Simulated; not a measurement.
# N₂ on a two-dimensional sheet of HfS₂ of the 1H type: an adsorbate moved over the surface, part 2 of 3

How does the energy of N₂ on a two-dimensional sheet of HfS₂ of the 1H type (3 atoms of substrate and one adsorbate in a 1 × 1 cell) change over two coordinates at once? A grid of runs gives the map.

DFT PBE+D3(BJ), scalar-relativistic, plane waves, PAW.

## (8) The run at (0/6, 3/6) of the map's two axes

The input, input.yaml:

```yaml
crystal:
  lattice:
    - [3.5128934841, 0.0, 0.0]
    - [-1.756446742, 3.042254998, 0.0]
    - [0.0, 0.0, 19.7400027782]
  atoms:
    - { symbol: Hf, position: [0.0, 0.0, 0.2821682171] }
    - { symbol: S, position: [0.3333333333, 0.6666666667, 0.3617022175] }
    - { symbol: S, position: [0.3333333333, 0.6666666667, 0.2026342167] }
    - { symbol: "N", position: [0.3333333333, 1.1666666667, 0.4478217596] }
    - { symbol: "N", position: [0.3333333333, 1.1666666667, 0.5035461692] }
basis:
  ecutwfc: 420
kpoints:
  mp_grid: { grid: [9, 9, 1] }
hamiltonian:
  xc: pbe
  pseudopotentials: { kind: paw, paw: { folder: soft_1 } }
  dispersion: d3bj
scf:
  occupations: { method: gaussian, width: 0.05 }
output:
  forces: true
  eigenvalues: true
relax:
  adjacent_minimum: "off"
  f_tol: 0.025
  max_steps: 30
  constraints: [{ sites: [0, 2] }, { sites: [3, 4], fix: xy }]
efield:
  axis: 3
  dipole_correction: true
  ramp_width: 0.04
```

The run is started by

```console
> dft run input.yaml --threads 1 --pin off --max-ram 3072MiB --backend cpu --events-out ev --progress --plain --runs-dir out
```

Log:

```text
Warning: RAYON_NUM_THREADS=1 ignored (pool sized by the plan → 1); use --threads N
Engine: dft, x86_64-unknown-linux-gnu
Pseudopotentials: kind: paw
Pseudopotential: Hf, paw, valence charge 26, recommended cutoff 420 eV (normal), <dir>
Pseudopotential: S, paw, valence charge 6, recommended cutoff 420 eV (normal), <dir>
Pseudopotential: N, paw, valence charge 5, recommended cutoff 420 eV (normal), <dir>
Functional definition: PBE
  parameter kappa = 0.804
  parameter beta = 0.06672455060314922
  exchange = pbe_x(kappa = kappa, mu = beta*pi^2/3)
  correlation = pbe_c(beta = beta)
Crystal: 5 atoms, lattice volume = 210.964 Å³
Basis set: ecut = 420 eV, 4115 PW (Γ), exchange–correlation on 48×48×270 points (8 copies of the dense FFT grid, shifted against one another)
Bands: 29, of which v1, the nominal top of the filled ones, is band 24 counted from 1 (23 counted from 0)
Symmetry: 2 space group operations
Space group: Cm (ITA 8), of the structure as read, at distance tolerance 6.0e-5 Å
k-points: 25 of 81 (time reversal used)
Non-local potential: Hf, projectors of the file, l = 0: 3, l = 1: 2, l = 2: 2, l = 3: 3
Non-local potential: S, projectors of the file, l = 0: 2, l = 1: 2, l = 2: 1
Non-local potential: N, projectors of the file, l = 0: 2, l = 1: 2, l = 2: 1
PAW form: soft (Blöchl's): semilocal exchange-correlation on the pseudo side does not see the compensation charge
PAW one-centre angular grid: Hf, 590 points (default); XC on 64 Gauss nodes
PAW one-centre angular grid: S, 110 points (default); XC on 64 Gauss nodes
PAW one-centre angular grid: N, 110 points (default); XC on 64 Gauss nodes
Initial density: superposition of atomic densities (neutral atoms: chi_scale 0, normalization atom)
Initial wavefunctions: pseudopotential atomic-orbital guess
Functional: x = pbe(κ = 0.804, μ = 0.2195149727645171), c = pbe(β = 0.06672455060314922)
SCF iter   1: F=—  HF=-18300.099632 eV  |F-HF|=—  |Δ(HF+E_count)|=         —  Δρ=5.26e-2  dr2=5.45e0  ethr=3.10e-3  p=-0.000 e·Å  D=-3.98e-6 V/Å  ΔV_dip=0.00 eV  dr2_dipole=5.33e-3  V_vac-E_F(+/−)=6.95/6.95 eV  ⟨swp⟩=9.5  Hψ=4001  notcnv=0
efield: sawtooth ramp at fractional position 0.8331 (placed from the atoms, in the widest stretch of the axis that holds none; the zero of the levels goes with the place), width 0.0400; the density the first Hamiltonian is built on has a dipole p = -0.000 e·Å; the dipole correction subtracts the counter field D = -3.98e-6 V/Å, which shifts the + side's vacuum level by +0.00 eV against the − side's; the planar-averaged density in the ramp window peaks in size at 4.7e-6 e/Å³
preconditioner: auto → Resta (q_TF=auto, 2.132 Å⁻¹)  ε∞=2.9  [insulator: Δε(μ)=1.493 eV  Ē_g=11.737 eV  σ=0.050 eV  W_gap=1.00  n_scr=30 (ndim 8)  ℏωp=16.2 eV  f_vac=0.559  D(μ)=0.00/eV (n_scr^D=0)  ε∞_Penn≈2.9  vacuum switching on, ρ_ref=1.0e-2 e/Å³]
SCF iter   2: F=—  HF=-18298.609094 eV  |F-HF|=—  |Δ(HF+E_count)|=    1.49e0  Δρ=2.23e-2  dr2=8.66e-1  ethr=3.10e-3  p=-0.023 e·Å  D=-2.01e-2 V/Å  ΔV_dip=0.40 eV  dr2_dipole=1.38e-2  V_vac-E_F(+/−)=7.18/6.78 eV  ⟨swp⟩=3.0  Hψ=1625  notcnv=0  defer=25
SCF iter   3: F=—  HF=-18298.434614 eV  |F-HF|=—  |Δ(HF+E_count)|=   1.74e-1  Δρ=1.06e-2  dr2=2.07e-1  ethr=1.80e-3  p=0.009 e·Å  D=7.37e-3 V/Å  ΔV_dip=-0.15 eV  dr2_dipole=1.84e-2  V_vac-E_F(+/−)=6.32/6.47 eV  ⟨swp⟩=2.8  Hψ=1521  notcnv=0  defer=24
SCF iter   4: F=—  HF=-18298.410986 eV  |F-HF|=—  |Δ(HF+E_count)|=   2.36e-2  Δρ=4.61e-3  dr2=1.17e-1  ethr=4.32e-4  p=-0.034 e·Å  D=-2.93e-2 V/Å  ΔV_dip=0.58 eV  dr2_dipole=3.79e-2  V_vac-E_F(+/−)=6.69/6.11 eV  ⟨swp⟩=3.8  Hψ=1688  notcnv=0  defer=24
SCF iter   5: F=—  HF=-18298.399688 eV  |F-HF|=—  |Δ(HF+E_count)|=   1.13e-2  Δρ=2.06e-3  dr2=2.07e-2  ethr=2.43e-4  p=-0.001 e·Å  D=-1.27e-3 V/Å  ΔV_dip=0.03 eV  dr2_dipole=5.83e-3  V_vac-E_F(+/−)=6.36/6.33 eV  ⟨swp⟩=3.4  Hψ=1147  notcnv=0  defer=25
SCF iter   6: F=—  HF=-18298.398126 eV  |F-HF|=—  |Δ(HF+E_count)|=   1.56e-3  Δρ=9.27e-4  dr2=2.10e-3  ethr=4.31e-5  p=-0.011 e·Å  D=-9.27e-3 V/Å  ΔV_dip=0.18 eV  dr2_dipole=1.53e-4  V_vac-E_F(+/−)=6.41/6.23 eV  ⟨swp⟩=2.3  Hψ=1010  notcnv=0  defer=25
SCF iter   7: F=—  HF=-18298.398052 eV  |F-HF|=—  |Δ(HF+E_count)|=   7.32e-5  Δρ=3.24e-4  dr2=2.55e-4  ethr=4.38e-6  p=-0.013 e·Å  D=-1.14e-2 V/Å  ΔV_dip=0.22 eV  dr2_dipole=1.18e-5  V_vac-E_F(+/−)=6.44/6.22 eV  ⟨swp⟩=2.0  Hψ=1158  notcnv=0  defer=25
SCF iter   8: F=—  HF=-18298.398091 eV  |F-HF|=—  |Δ(HF+E_count)|=   3.87e-5  Δρ=1.57e-4  dr2=4.74e-5  ethr=5.32e-7  p=-0.014 e·Å  D=-1.21e-2 V/Å  ΔV_dip=0.24 eV  dr2_dipole=1.39e-6  V_vac-E_F(+/−)=6.44/6.20 eV  ⟨swp⟩=2.0  Hψ=1201  notcnv=0  defer=25
SCF iter   9: F=-18298.398111 eV  HF=-18298.398108 eV  |F-HF|=2.66e-6  |Δ(HF+E_count)|=   1.73e-5  Δρ=4.81e-5  dr2=4.54e-6  ethr=3.26e-8  p=-0.015 e·Å  D=-1.26e-2 V/Å  ΔV_dip=0.25 eV  dr2_dipole=1.90e-7  V_vac-E_F(+/−)=6.45/6.20 eV  ⟨swp⟩=13.8  Hψ=3997  notcnv=0
SCF 1 converged in 9 iterations: F = -18298.398111 eV  dr2 = 4.54e-6
relax step   1: F+E_penalty+E_count = -18298.39811100 eV  Δ(F+E_penalty+E_count) = +0.000e0 eV  max|allowed force component| = 1.796e0 eV/Å  Δτ_max = 0.0000 Å  (9 SCF iters, dr2 threshold 1.56e-5 eV, accepted)
Initial density: handed on by an earlier stage of this run
Initial wavefunctions: those handed on with the density
iter 1 solved again at ethr=1.09e-3 eV; its pass at ethr=3.10e-3 eV (dr2=5.25e-1 eV) is discarded
SCF iter   1: F=—  HF=-18298.820806 eV  |F-HF|=—  |Δ(HF+E_count)|=         —  Δρ=3.30e-2  dr2=5.54e-1  ethr=1.09e-3  p=-0.015 e·Å  D=-1.26e-2 V/Å  ΔV_dip=0.25 eV  dr2_dipole=6.27e-3  V_vac-E_F(+/−)=6.52/6.27 eV  ⟨swp⟩=1.0  Hψ=3263  notcnv=0  defer=15
efield: sawtooth ramp at fractional position 0.8331 (handed on by an earlier solve), width 0.0400; the density the first Hamiltonian is built on has a dipole p = -0.015 e·Å; the dipole correction subtracts the counter field D = -1.26e-2 V/Å, which shifts the + side's vacuum level by +0.25 eV against the − side's; the planar-averaged density in the ramp window peaks in size at 4.8e-6 e/Å³
preconditioner: auto → Resta (q_TF=auto, 2.132 Å⁻¹)  ε∞=2.9  [insulator: Δε(μ)=0.689 eV  Ē_g=11.850 eV  σ=0.050 eV  W_gap=1.00  n_scr=30 (ndim 8)  ℏωp=16.2 eV  f_vac=0.561  D(μ)=0.00/eV (n_scr^D=0)  ε∞_Penn≈2.9  vacuum switching on, ρ_ref=1.0e-2 e/Å³]
SCF iter   2: F=—  HF=-18298.803669 eV  |F-HF|=—  |Δ(HF+E_count)|=   1.71e-2  Δρ=1.64e-2  dr2=2.26e-1  ethr=1.09e-3  p=0.005 e·Å  D=4.66e-3 V/Å  ΔV_dip=-0.09 eV  dr2_dipole=2.84e-3  V_vac-E_F(+/−)=6.42/6.51 eV  ⟨swp⟩=2.7  Hψ=1664  notcnv=0  defer=18
SCF iter   3: F=—  HF=-18298.805420 eV  |F-HF|=—  |Δ(HF+E_count)|=   1.75e-3  Δρ=9.04e-3  dr2=1.82e-1  ethr=4.70e-4  p=-0.008 e·Å  D=-6.94e-3 V/Å  ΔV_dip=0.14 eV  dr2_dipole=1.28e-2  V_vac-E_F(+/−)=6.35/6.21 eV  ⟨swp⟩=3.0  Hψ=1251  notcnv=0  defer=24
SCF iter   4: F=—  HF=-18298.785740 eV  |F-HF|=—  |Δ(HF+E_count)|=   1.97e-2  Δρ=1.23e-3  dr2=7.23e-3  ethr=3.78e-4  p=0.014 e·Å  D=1.16e-2 V/Å  ΔV_dip=-0.23 eV  dr2_dipole=2.34e-3  V_vac-E_F(+/−)=6.21/6.44 eV  ⟨swp⟩=2.7  Hψ=1420  notcnv=0  defer=25
SCF iter   5: F=—  HF=-18298.785086 eV  |F-HF|=—  |Δ(HF+E_count)|=   6.54e-4  Δρ=6.15e-4  dr2=5.35e-4  ethr=1.51e-5  p=0.006 e·Å  D=5.49e-3 V/Å  ΔV_dip=-0.11 eV  dr2_dipole=6.62e-5  V_vac-E_F(+/−)=6.29/6.40 eV  ⟨swp⟩=1.7  Hψ=906  notcnv=0  defer=24
SCF iter   6: F=—  HF=-18298.785078 eV  |F-HF|=—  |Δ(HF+E_count)|=   8.05e-6  Δρ=2.05e-4  dr2=6.79e-5  ethr=2.08e-7  p=0.008 e·Å  D=6.70e-3 V/Å  ΔV_dip=-0.13 eV  dr2_dipole=6.65e-8  V_vac-E_F(+/−)=6.27/6.40 eV  ⟨swp⟩=11.2  Hψ=4068  notcnv=0
SCF iter   7: F=-18298.785076 eV  HF=-18298.785087 eV  |F-HF|=1.06e-5  |Δ(HF+E_count)|=   8.78e-6  Δρ=6.20e-5  dr2=1.20e-5  ethr=1.42e-7  p=0.008 e·Å  D=7.04e-3 V/Å  ΔV_dip=-0.14 eV  dr2_dipole=2.95e-7  V_vac-E_F(+/−)=6.27/6.41 eV  ⟨swp⟩=7.6  Hψ=3174  notcnv=0
SCF 2 converged in 7 iterations: F = -18298.785076 eV  dr2 = 1.20e-5
relax step   2: F+E_penalty+E_count = -18298.78507640 eV  Δ(F+E_penalty+E_count) = -3.870e-1 eV  max|allowed force component| = 1.160e0 eV/Å  Δτ_max = 0.1948 Å  (7 SCF iters, dr2 threshold 1.00e-4 eV, accepted)
iter 1 solved again at ethr=1.04e-3 eV; its pass at ethr=3.10e-3 eV (dr2=5.01e-1 eV) is discarded
SCF iter   1: F=—  HF=-18299.010205 eV  |F-HF|=—  |Δ(HF+E_count)|=         —  Δρ=3.32e-2  dr2=5.19e-1  ethr=1.04e-3  p=0.008 e·Å  D=7.04e-3 V/Å  ΔV_dip=-0.14 eV  dr2_dipole=1.07e-2  V_vac-E_F(+/−)=6.30/6.44 eV  ⟨swp⟩=1.0  Hψ=3191  notcnv=0  defer=5
efield: sawtooth ramp at fractional position 0.8331 (handed on by an earlier solve), width 0.0400; the density the first Hamiltonian is built on has a dipole p = 0.008 e·Å; the dipole correction subtracts the counter field D = 7.04e-3 V/Å, which shifts the + side's vacuum level by -0.14 eV against the − side's; the planar-averaged density in the ramp window peaks in size at 3.4e-6 e/Å³
preconditioner: auto → Resta (q_TF=auto, 2.132 Å⁻¹)  ε∞=2.9  [insulator: Δε(μ)=0.832 eV  Ē_g=11.846 eV  σ=0.050 eV  W_gap=1.00  n_scr=30 (ndim 8)  ℏωp=16.2 eV  f_vac=0.550  D(μ)=0.00/eV (n_scr^D=0)  ε∞_Penn≈2.9  vacuum switching on, ρ_ref=1.0e-2 e/Å³]
SCF iter   2: F=—  HF=-18298.998584 eV  |F-HF|=—  |Δ(HF+E_count)|=   1.16e-2  Δρ=1.66e-2  dr2=1.87e-1  ethr=1.04e-3  p=-0.022 e·Å  D=-1.90e-2 V/Å  ΔV_dip=0.38 eV  dr2_dipole=1.81e-2  V_vac-E_F(+/−)=6.72/6.34 eV  ⟨swp⟩=2.5  Hψ=1349  notcnv=0  defer=5
SCF iter   3: F=—  HF=-18298.995250 eV  |F-HF|=—  |Δ(HF+E_count)|=   3.33e-3  Δρ=9.16e-3  dr2=1.02e-1  ethr=3.89e-4  p=0.020 e·Å  D=1.67e-2 V/Å  ΔV_dip=-0.33 eV  dr2_dipole=1.66e-2  V_vac-E_F(+/−)=6.15/6.48 eV  ⟨swp⟩=2.3  Hψ=1539  notcnv=0  defer=19
SCF iter   4: F=—  HF=-18298.982912 eV  |F-HF|=—  |Δ(HF+E_count)|=   1.23e-2  Δρ=9.67e-4  dr2=7.51e-3  ethr=2.13e-4  p=-0.001 e·Å  D=-8.36e-4 V/Å  ΔV_dip=0.02 eV  dr2_dipole=1.66e-3  V_vac-E_F(+/−)=6.36/6.34 eV  ⟨swp⟩=2.5  Hψ=1347  notcnv=0  defer=25
SCF iter   5: F=—  HF=-18298.982121 eV  |F-HF|=—  |Δ(HF+E_count)|=   7.91e-4  Δρ=5.18e-4  dr2=3.49e-4  ethr=1.56e-5  p=0.005 e·Å  D=3.89e-3 V/Å  ΔV_dip=-0.08 eV  dr2_dipole=8.05e-7  V_vac-E_F(+/−)=6.32/6.40 eV  ⟨swp⟩=1.8  Hψ=871  notcnv=0  defer=24
SCF iter   6: F=—  HF=-18298.982142 eV  |F-HF|=—  |Δ(HF+E_count)|=   2.06e-5  Δρ=1.53e-4  dr2=6.32e-5  ethr=1.75e-7  p=0.005 e·Å  D=4.45e-3 V/Å  ΔV_dip=-0.09 eV  dr2_dipole=6.57e-8  V_vac-E_F(+/−)=6.31/6.39 eV  ⟨swp⟩=10.2  Hψ=3958  notcnv=0
SCF iter   7: F=-18298.982135 eV  HF=-18298.982138 eV  |F-HF|=3.17e-6  |Δ(HF+E_count)|=   3.79e-6  Δρ=4.02e-5  dr2=5.69e-6  ethr=1.32e-7  p=0.006 e·Å  D=4.74e-3 V/Å  ΔV_dip=-0.09 eV  dr2_dipole=4.07e-8  V_vac-E_F(+/−)=6.30/6.39 eV  ⟨swp⟩=7.6  Hψ=3224  notcnv=0
SCF 3 converged in 7 iterations: F = -18298.982135 eV  dr2 = 5.69e-6
relax step   3: F+E_penalty+E_count = -18298.98213472 eV  Δ(F+E_penalty+E_count) = -1.971e-1 eV  max|allowed force component| = 5.273e-1 eV/Å  Δτ_max = 0.1947 Å  (7 SCF iters, dr2 threshold 8.41e-5 eV, accepted)
[... 11 lines left out ...]
relax step   4: F+E_penalty+E_count = -18299.11076647 eV  Δ(F+E_penalty+E_count) = -1.286e-1 eV  max|allowed force component| = 3.513e-1 eV/Å  Δτ_max = 0.1957 Å  (7 SCF iters, dr2 threshold 5.75e-5 eV, accepted)
[... 11 lines left out ...]
relax step   5: F+E_penalty+E_count = -18299.18946727 eV  Δ(F+E_penalty+E_count) = -7.870e-2 eV  max|allowed force component| = 2.367e-1 eV/Å  Δτ_max = 0.1950 Å  (7 SCF iters, dr2 threshold 2.55e-5 eV, accepted)
[... 11 lines left out ...]
relax step   6: F+E_penalty+E_count = -18299.23460702 eV  Δ(F+E_penalty+E_count) = -4.514e-2 eV  max|allowed force component| = 1.671e-1 eV/Å  Δτ_max = 0.2000 Å  (7 SCF iters, dr2 threshold 2.49e-5 eV, accepted)
[... 12 lines left out ...]
relax step   7: F+E_penalty+E_count = -18299.25593735 eV  Δ(F+E_penalty+E_count) = -2.133e-2 eV  max|allowed force component| = 8.696e-2 eV/Å  Δτ_max = 0.2000 Å  (8 SCF iters, dr2 threshold 1.27e-5 eV, accepted)
[... 16 lines left out ...]
relax step   8: F+E_penalty+E_count = -18299.26163254 eV  Δ(F+E_penalty+E_count) = -5.695e-3 eV  max|allowed force component| = 1.947e-1 eV/Å  Δτ_max = 0.1761 Å  (10 SCF iters, dr2 threshold 2.05e-6 eV, accepted)
[... 9 lines left out ...]
relax step   9: F+E_penalty+E_count = -18299.26362758 eV  Δ(F+E_penalty+E_count) = -1.995e-3 eV  max|allowed force component| = 3.217e-2 eV/Å  Δτ_max = 0.0473 Å  (6 SCF iters, dr2 threshold 1.03e-5 eV, accepted)
SCF iter   1: F=—  HF=-18299.264123 eV  |F-HF|=—  |Δ(HF+E_count)|=         —  Δρ=3.34e-3  dr2=5.06e-3  ethr=1.06e-4  p=0.001 e·Å  D=1.27e-3 V/Å  ΔV_dip=-0.03 eV  dr2_dipole=9.26e-5  V_vac-E_F(+/−)=6.33/6.36 eV  ⟨swp⟩=2.6  Hψ=1735  notcnv=0  defer=18
efield: sawtooth ramp at fractional position 0.8331 (handed on by an earlier solve), width 0.0400; the density the first Hamiltonian is built on has a dipole p = 0.001 e·Å; the dipole correction subtracts the counter field D = 1.27e-3 V/Å, which shifts the + side's vacuum level by -0.03 eV against the − side's; the planar-averaged density in the ramp window peaks in size at 4.9e-6 e/Å³
preconditioner: auto → Resta (q_TF=auto, 2.132 Å⁻¹)  ε∞=2.9  [insulator: Δε(μ)=1.072 eV  Ē_g=11.796 eV  σ=0.050 eV  W_gap=1.00  n_scr=30 (ndim 8)  ℏωp=16.2 eV  f_vac=0.523  D(μ)=0.00/eV (n_scr^D=0)  ε∞_Penn≈2.9  vacuum switching on, ρ_ref=1.0e-2 e/Å³]
SCF iter   2: F=—  HF=-18299.263851 eV  |F-HF|=—  |Δ(HF+E_count)|=   2.72e-4  Δρ=1.65e-3  dr2=1.73e-3  ethr=1.05e-5  p=-0.001 e·Å  D=-1.24e-3 V/Å  ΔV_dip=0.02 eV  dr2_dipole=1.15e-4  V_vac-E_F(+/−)=6.37/6.35 eV  ⟨swp⟩=2.0  Hψ=1288  notcnv=0  defer=19
SCF iter   3: F=—  HF=-18299.263845 eV  |F-HF|=—  |Δ(HF+E_count)|=   5.82e-6  Δρ=9.05e-4  dr2=8.80e-4  ethr=3.60e-6  p=0.002 e·Å  D=1.72e-3 V/Å  ΔV_dip=-0.03 eV  dr2_dipole=8.62e-5  V_vac-E_F(+/−)=6.32/6.36 eV  ⟨swp⟩=2.0  Hψ=1071  notcnv=0  defer=20
SCF iter   4: F=—  HF=-18299.263740 eV  |F-HF|=—  |Δ(HF+E_count)|=   1.05e-4  Δρ=6.88e-5  dr2=1.67e-5  ethr=1.83e-6  p=0.001 e·Å  D=4.69e-4 V/Å  ΔV_dip=-0.01 eV  dr2_dipole=4.54e-6  V_vac-E_F(+/−)=6.34/6.35 eV  ⟨swp⟩=2.0  Hψ=1065  notcnv=0  defer=20
SCF iter   5: F=—  HF=-18299.263763 eV  |F-HF|=—  |Δ(HF+E_count)|=   2.35e-5  Δρ=4.36e-5  dr2=7.38e-6  ethr=3.47e-8  p=0.001 e·Å  D=8.48e-4 V/Å  ΔV_dip=-0.02 eV  dr2_dipole=5.41e-7  V_vac-E_F(+/−)=6.34/6.35 eV  ⟨swp⟩=2.0  Hψ=838  notcnv=0  defer=20
SCF iter   6: F=—  HF=-18299.263763 eV  |F-HF|=—  |Δ(HF+E_count)|=   3.54e-7  Δρ=2.09e-5  dr2=1.46e-6  ethr=1.54e-8  p=0.001 e·Å  D=8.45e-4 V/Å  ΔV_dip=-0.02 eV  dr2_dipole=8.66e-9  V_vac-E_F(+/−)=6.34/6.35 eV  ⟨swp⟩=2.0  Hψ=819  notcnv=0  defer=20
SCF iter   7: F=-18299.263763 eV  HF=-18299.263763 eV  |F-HF|=3.33e-8  |Δ(HF+E_count)|=   1.81e-7  Δρ=5.75e-6  dr2=9.74e-8  ethr=2.08e-10  p=0.001 e·Å  D=8.75e-4 V/Å  ΔV_dip=-0.02 eV  dr2_dipole=7.40e-10  V_vac-E_F(+/−)=6.33/6.35 eV  ⟨swp⟩=9.9  Hψ=3761  notcnv=0
SCF 10 converged in 7 iterations: F = -18299.263763 eV  dr2 = 9.74e-8
relax step  10: F+E_penalty+E_count = -18299.26376252 eV  Δ(F+E_penalty+E_count) = -1.349e-4 eV  max|allowed force component| = 3.054e-3 eV/Å  Δτ_max = 0.0174 Å  (7 SCF iters, accepted)
SCF converged after 7 iterations
Free energy (F): -18299.263763 eV
Harris-Foulkes:  -18299.263763 eV  (|F-HF|=3.33e-8)
Internal energy: -18299.263763 eV  (E = F + TS)
E sigma→0 (E₀):  -18299.263763 eV
Fermi energy:    -0.572838 eV
Dipole field:    D = 0.000911 V/Å  (p = 0.001062 e·Å, saw-weighted, corrected)
Work function:   Φ+ = 6.3334 eV   Φ− = 6.3513 eV
Levels:          The Fermi level and band energies are counted from a zero that moves with the ramp; work functions are not
--- Per-component energies (eV) ---
  E_band       = -672.334238
  E_kinetic    = 863.346509
  E_local      = -34408.585629  (includes V_loc(G=0)·N_el)
  E_nonlocal   = 204.031892
  E_hartree    = 16675.454239
  E_xc         = -557.488483
  E_vxc        = -562.724872  (∫ρ·V_xc dr)
  E_paw        = -9170.762039  (= ΣΔE_a)
  E_vpaw       = -119.295528  (= ΣTr[D̂ρ^β])
  E_aug_tail   = 0.001697  (compensation charges beyond the density's cutoff)
  E_efield     = 0.000000  (sawtooth field / dipole correction)
  E_vefield    = 0.013540  (∫n·V_field dr)
  E_ewald      = 8095.616630
  E_disp       = -0.878579  (pairwise vdW)
  E_smearing   = -0.000000  (= −TS)
  E_closure    = -0.000000  (closes the sum)
  Σ components = -18299.263763   (vs F -18299.263763, Δ=0.00e0)
--- Forces (eV/Å), atoms counted from 1 ---
  atom   1  Hf    -0.00177465    -0.00102460     0.00407928
  atom   2  S      0.00020199     0.00011662    -0.00146194
  atom   3  S      0.00134910     0.00077891    -0.00643541
  atom   4  N     -0.00010902    -0.00006294     0.00062112
  atom   5  N      0.00033251     0.00019197     0.00305402
  max |Σ_I F_I| component: 1.43e-4 eV/Å
--- Band table (eV; the first three rows and the last of 25) ---
  k-point 0: bands = ["-62.6253", "-31.2243", "-31.1925", "-31.1922", "-22.9352", "-13.7874", "-12.6616", "-12.5588", "-12.5587", "-12.5333", "-12.5333", "-12.5149", "-12.5148", "-12.1974", "-8.4243", "-5.9007", "-5.8993", "-5.4652", "-5.0398", "-2.5343", "-2.5330", "-1.5040", "-1.5035", "-1.4000", "1.6729", "3.2349", "3.2398", "3.2454", "3.2457"]
  k-point 1: bands = ["-62.6241", "-31.2233", "-31.2181", "-31.1994", "-22.9249", "-13.6518", "-12.6600", "-12.5622", "-12.5549", "-12.5326", "-12.5314", "-12.5153", "-12.5143", "-12.1649", "-8.3907", "-6.0606", "-5.9230", "-5.3182", "-4.9079", "-3.0078", "-2.4221", "-2.0666", "-1.7211", "-1.1721", "1.3668", "3.1895", "3.1931", "3.2325", "3.5691"]
  k-point 2: bands = ["-62.6210", "-31.3011", "-31.2171", "-31.2026", "-22.8987", "-13.2972", "-12.6584", "-12.5709", "-12.5491", "-12.5291", "-12.5265", "-12.5162", "-12.5035", "-12.0774", "-8.3044", "-6.3563", "-5.9795", "-5.0857", "-4.5699", "-3.8946", "-2.8433", "-2.1800", "-2.1472", "-1.2407", "0.6255", "3.1834", "3.2459", "3.4060", "3.5351"]
  k-point 24: bands = ["-62.6147", "-31.4418", "-31.2708", "-31.1701", "-22.8437", "-12.6626", "-12.6390", "-12.5880", "-12.5604", "-12.5198", "-12.5197", "-12.5169", "-12.2728", "-11.8599", "-8.1176", "-6.7690", "-6.1628", "-5.2882", "-4.8307", "-4.2198", "-3.6202", "-2.8385", "-2.1939", "-1.4557", "0.1955", "2.6162", "3.5618", "3.5881", "4.2640"]
--- Relaxed structure (10 steps of the walk, 10 accepted, 0 SCFs on fresh bases) ---
  F+E_penalty+E_count = -18299.26376252 eV   max|allowed force component| = 3.054e-3 eV/Å
  atoms:
    - { symbol: Hf, position: [0.0, 0.0, 0.28216821709999995] }
    - { symbol: S, position: [0.33316919296998804, 0.6665845964849937, 0.3616030611081934] }
    - { symbol: S, position: [0.3333333332999999, 0.6666666666499999, 0.20263421669999998] }
    - { symbol: N, position: [0.33333333330000003, 1.1666666666499996, 0.5194251364500475] }
    - { symbol: N, position: [0.33333333330000003, 1.1666666666499996, 0.5752544705204714] }
```

Run time: 2.2 min. Hardware: 1 thread of Intel Xeon Platinum 8124M at 3.00GHz (Skylake/Cascade Lake), shared host; peak memory 0.52 GiB.

The steps of the relaxation:

```csv
step,energy from step 1 (eV/cell),largest force component (eV/Å)
1,0.0000,1.7962
2,-0.3870,1.1600
3,-0.5840,0.5273
4,-0.7127,0.3513
5,-0.7914,0.2367
6,-0.8365,0.1671
7,-0.8578,0.0870
8,-0.8635,0.1947
9,-0.8655,0.0322
10,-0.8657,0.0031
```

Step 1 is the start.

Read from this run: gap on the mesh 1.07 eV; ionisation potential 6.87 eV (top face), 6.89 eV (bottom face); electron affinity 5.80 eV (top face), 5.82 eV (bottom face).

[end of part 2 of 3]
